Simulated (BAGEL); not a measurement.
# AlSnSiH7 (SMILES [SiH3][AlH][SnH3]), step by step

Wanted: a single-point energy (HF/x2c-SVPall), then a single-point energy (NEVPT2(2,2)/x2c-SVPall) of AlSnSiH7. 

The results are computed with BAGEL 1.2.2.

## 1. Starting point

AlSnSiH7 has 10 atoms, charge 0, and is taken as a singlet. As SMILES, `[SiH3][AlH][SnH3]`. The Sn3–H8 distance was set to 2.313 Å, away from the relaxed value.

Bond lengths: Si1–Al2 2.456 Å, Al2–Sn3 2.662 Å, Si1–H4 1.492 Å, Si1–H5 1.489 Å, Si1–H6 1.492 Å, Al2–H7 1.590 Å, Sn3–H9 1.712 Å, Sn3–H10 1.713 Å. Some angles: Si1–Al2–Sn3 119.8°, Si1–Al2–H7 121.6°, Sn3–Al2–H7 118.6°, Al2–Si1–H4 109.8°, Al2–Si1–H5 114.3°, Al2–Si1–H6 109.8°, Al2–Sn3–H9 113.4°, Al2–Sn3–H10 111.9°, H4–Si1–H5 107.9°, H4–Si1–H6 106.9°.

## 2. The energy at HF/x2c-SVPall (DKH2, density fitting with AutoAux) (run 1)

Contents of hf.json:

```json
{ "bagel": [

{
  "title": "molecule",
  "basis": "x2c-svpall.json",
  "df_basis": "x2c-svpall-autoaux.json",
  "angstrom": "true",
  "dkh": "true",
  "geometry": [
    { "atom": "Si", "xyz": [      -2.149044,       0.747627,      -1.318129 ] },
    { "atom": "Al", "xyz": [       0.209456,       0.096827,      -1.102529 ] },
    { "atom": "Sn", "xyz": [       0.982356,      -1.412973,       0.948871 ] },
    { "atom": "H", "xyz": [      -3.005944,      -0.471973,      -1.386729 ] },
    { "atom": "H", "xyz": [      -2.447244,       1.583227,      -2.514529 ] },
    { "atom": "H", "xyz": [      -2.575944,       1.510827,      -0.109229 ] },
    { "atom": "H", "xyz": [       1.301756,       0.555227,      -2.163829 ] },
    { "atom": "H", "xyz": [       2.608000,      -0.374300,       2.224600 ] },
    { "atom": "H", "xyz": [      -0.293044,      -1.810773,       2.019071 ] },
    { "atom": "H", "xyz": [       1.659956,      -2.898273,       0.429071 ] }
  ]
},

{
  "title": "hf"
},

{
  "title": "print",
  "file": "orbitals.molden",
  "orbitals": "true"
}

]}
```

The basis set x2c-SVPall is read from a file made from the Basis Set Exchange's data (not shown).

On the command line:

```sh
$ BAGEL_NUM_THREADS=1 BAGEL hf.json > hf.out
```

The program printed:

```text
* using 1 threads per process

  ===============================================================
  ===============================================================

  *** Geometry ***

  { "atom" : "Si", "xyz" : [     -4.061105,      1.412810,     -2.490903 ] },
  { "atom" : "Al", "xyz" : [      0.395814,      0.182977,     -2.083478 ] },
  { "atom" : "Sn", "xyz" : [      1.856384,     -2.670132,      1.793106 ] },
  { "atom" : "H", "xyz" : [     -5.680411,     -0.891900,     -2.620538 ] },
  { "atom" : "H", "xyz" : [     -4.624621,      2.991865,     -4.751771 ] },
  { "atom" : "H", "xyz" : [     -4.867829,      2.855049,     -0.206413 ] },
  { "atom" : "H", "xyz" : [      2.459962,      1.049227,     -4.089044 ] },
  { "atom" : "H", "xyz" : [      4.928406,     -0.707324,      4.203885 ] },
  { "atom" : "H", "xyz" : [     -0.553773,     -3.421865,      3.815491 ] },
  { "atom" : "H", "xyz" : [      3.136862,     -5.476942,      0.810827 ] },

  Number of auxiliary basis functions:      827

  Since a DF basis is specified, we compute 2- and 3-index integrals:
    o Being stored without compression. Storage requirement is 0.076 GB

  Number of basis functions:      107
  Number of electrons      :       84

    * METHOD: MOLECULE                             0.80

  *** RHF ***

  === Nuclear Repulsion ===
   357.2590251662

      * DIIS with orbital gradients will be used.

  === RHF iteration (x2c-svpall.json) ===
      0      -6707.13366030          0.00535893           0.41
      1      -6707.18254760          0.00157628           0.39
      2      -6707.18733500          0.00034505           0.39
      3      -6707.18754209          0.00005927           0.39
      4      -6707.18755139          0.00001076           0.39
      5      -6707.18755172          0.00000334           0.39
      6      -6707.18755176          0.00000137           0.39
      7      -6707.18755176          0.00000047           0.39
      8      -6707.18755176          0.00000010           0.39
      9      -6707.18755176          0.00000003           0.38
     10      -6707.18755176          0.00000001           0.39
    * SCF iteration converged.

    * Permanent dipole moment:
           (    0.441483,     0.005852,     0.684868) a.u.

    * METHOD: HF                                   5.25

    * METHOD: PRINT                                0.03

  ===============================================================
```

Wall time 6.3 s (1 thread of Arm Neoverse V1, shared host); peak memory 0.3 GiB.

## 3. A single-point energy at NEVPT2(2,2)/x2c-SVPall (DKH2, density fitting with AutoAux) (run 2)

Contents of calc.json:

```json
{ "bagel" : [

{
  "title" : "molecule",
  "basis" : "x2c-svpall.json",
  "df_basis" : "x2c-svpall-autoaux.json",
  "angstrom" : true,
  "dkh" : true,
  "geometry" : [
    { "atom" : "Si", "xyz" : [   -2.149044,    0.747627,   -1.318129 ] },
    { "atom" : "Al", "xyz" : [    0.209456,    0.096827,   -1.102529 ] },
    { "atom" : "Sn", "xyz" : [    0.982356,   -1.412973,    0.948871 ] },
    { "atom" : "H", "xyz" : [   -3.005944,   -0.471973,   -1.386729 ] },
    { "atom" : "H", "xyz" : [   -2.447244,    1.583227,   -2.514529 ] },
    { "atom" : "H", "xyz" : [   -2.575944,    1.510827,   -0.109229 ] },
    { "atom" : "H", "xyz" : [    1.301756,    0.555227,   -2.163829 ] },
    { "atom" : "H", "xyz" : [    2.608000,   -0.374300,    2.224600 ] },
    { "atom" : "H", "xyz" : [   -0.293044,   -1.810773,    2.019071 ] },
    { "atom" : "H", "xyz" : [    1.659956,   -2.898273,    0.429071 ] }
  ]
},
{ "title" : "hf", "charge" : 0 },
{
  "title" : "nevpt2",
  "nstate" : 1,
  "nact" : 2,
  "nclosed" : 41,
  "charge" : 0,
  "active" : [41, 44],
  "maxiter" : 200,
  "natocc" : true,
  "ncore" : 28
},
{ "title" : "print", "file" : "orbitals.molden", "orbitals" : true }

]}
```

The basis set x2c-SVPall is read from a file made from the Basis Set Exchange's data (not shown).

On the command line:

```sh
$ BAGEL_NUM_THREADS=1 BAGEL calc.json > calc.out
```

The program printed:

```text
* using 1 threads per process

  ===============================================================
  ===============================================================

  *** Geometry ***

  { "atom" : "Si", "xyz" : [     -4.061105,      1.412810,     -2.490903 ] },
  { "atom" : "Al", "xyz" : [      0.395814,      0.182977,     -2.083478 ] },
  { "atom" : "Sn", "xyz" : [      1.856384,     -2.670132,      1.793106 ] },
  { "atom" : "H", "xyz" : [     -5.680411,     -0.891900,     -2.620538 ] },
  { "atom" : "H", "xyz" : [     -4.624621,      2.991865,     -4.751771 ] },
  { "atom" : "H", "xyz" : [     -4.867829,      2.855049,     -0.206413 ] },
  { "atom" : "H", "xyz" : [      2.459962,      1.049227,     -4.089044 ] },
  { "atom" : "H", "xyz" : [      4.928406,     -0.707324,      4.203885 ] },
  { "atom" : "H", "xyz" : [     -0.553773,     -3.421865,      3.815491 ] },
  { "atom" : "H", "xyz" : [      3.136862,     -5.476942,      0.810827 ] },

  Number of auxiliary basis functions:      827

  Since a DF basis is specified, we compute 2- and 3-index integrals:
    o Being stored without compression. Storage requirement is 0.076 GB

  Number of basis functions:      107
  Number of electrons      :       84

    * METHOD: MOLECULE                             0.81

  *** RHF ***

  === Nuclear Repulsion ===
   357.2590251662

      * DIIS with orbital gradients will be used.

  === RHF iteration (x2c-svpall.json) ===
      0      -6707.13366030          0.00535893           0.40
      1      -6707.18254760          0.00157628           0.39
      2      -6707.18733500          0.00034505           0.39
      3      -6707.18754209          0.00005927           0.39
      4      -6707.18755139          0.00001076           0.38
      5      -6707.18755172          0.00000334           0.38
      6      -6707.18755176          0.00000137           0.39
      7      -6707.18755176          0.00000047           0.39
      8      -6707.18755176          0.00000010           0.39
      9      -6707.18755176          0.00000003           0.39
     10      -6707.18755176          0.00000001           0.40
    * SCF iteration converged.

    * Permanent dipole moment:
           (    0.441483,     0.005852,     0.684868) a.u.

    * METHOD: HF                                   5.23

    * freezing 28 orbitals
  ---------------------------
      CASSCF calculation
  ---------------------------

    ==== Active orbitals : =====
         Orbital 41
         Orbital 44
    ============================

    * nstate   :      1
    * nclosed  :     41
    * nact     :      2
    * nvirt    :     64
  === CASSCF iteration (x2c-svpall.json) ===

    * Using the second-order algorithm

      0  0     -6707.18959153     2.58e-04      0.08

      1  0     -6707.21188674     1.15e-03      1.46

      2  0     -6707.21482513     2.94e-04      1.60

      3  0     -6707.21500038     1.15e-04      1.66

      4  0     -6707.21501530     3.81e-05      1.60

      5  0     -6707.21501674     1.21e-05      1.61

      6  0     -6707.21501688     3.77e-06      1.64

      7  0     -6707.21501689     1.17e-06      1.64

      8  0     -6707.21501689     3.65e-07      1.72

      9  0     -6707.21501689     1.14e-07      1.61

     10  0     -6707.21501689     3.53e-08      1.47

     11  0     -6707.21501689     1.10e-08      1.43

     12  0     -6707.21501689     3.42e-09      1.31

    * Second-order optimization converged. *

     guess   0:   closed 1.                   open ..

  === FCI iteration ===

      0  0     -6707.18625756     6.47e-02      0.00
      1  0     -6707.21501086     7.98e-04      0.00
      2  0 *   -6707.21501689     8.57e-17      0.00

     * ci vector, state   0, <S^2> = 0.0000
       2.     0.9762086877
       .2    -0.2168331112

  === DF-NEVPT2 calculation ===

    * 3-index integral transformation done
    * assembly done

      NEVPT2 correlation energy:   -0.3072510395      0.27

          (+0)     -0.2365172005
          (+0)'    -0.0413286545
          (+1)     -0.0057044433
          (+1)'    -0.0045851885
          (+2)     -0.0003114885
          (-1)     -0.0134436105
          (-1)'    -0.0007696395
          (-2)     -0.0045908141

      NEVPT2 total energy:       -6707.5222679342

    * METHOD: NEVPT2                              20.69

    * METHOD: PRINT                                0.03

  ===============================================================
```

Run time: 27 s. Hardware: 1 thread of Arm Neoverse V1, shared host; peak memory 0.31 GiB.

## 4. What came out

| quantity | value |
| --- | --- |
| run 1, HF/x2c-SVPall: total energy | -6707.18755 Eh |
| run 1, HF/x2c-SVPall: dipole moment | 2.07 D |
| run 1, HF/x2c-SVPall: HOMO energy | -9.35 eV |
| run 1, HF/x2c-SVPall: LUMO energy | -0.04 eV |
| run 1, HF/x2c-SVPall: HOMO–LUMO gap | 9.31 eV |
| run 2, NEVPT2(2,2)/x2c-SVPall: total energy | -6707.52227 Eh |
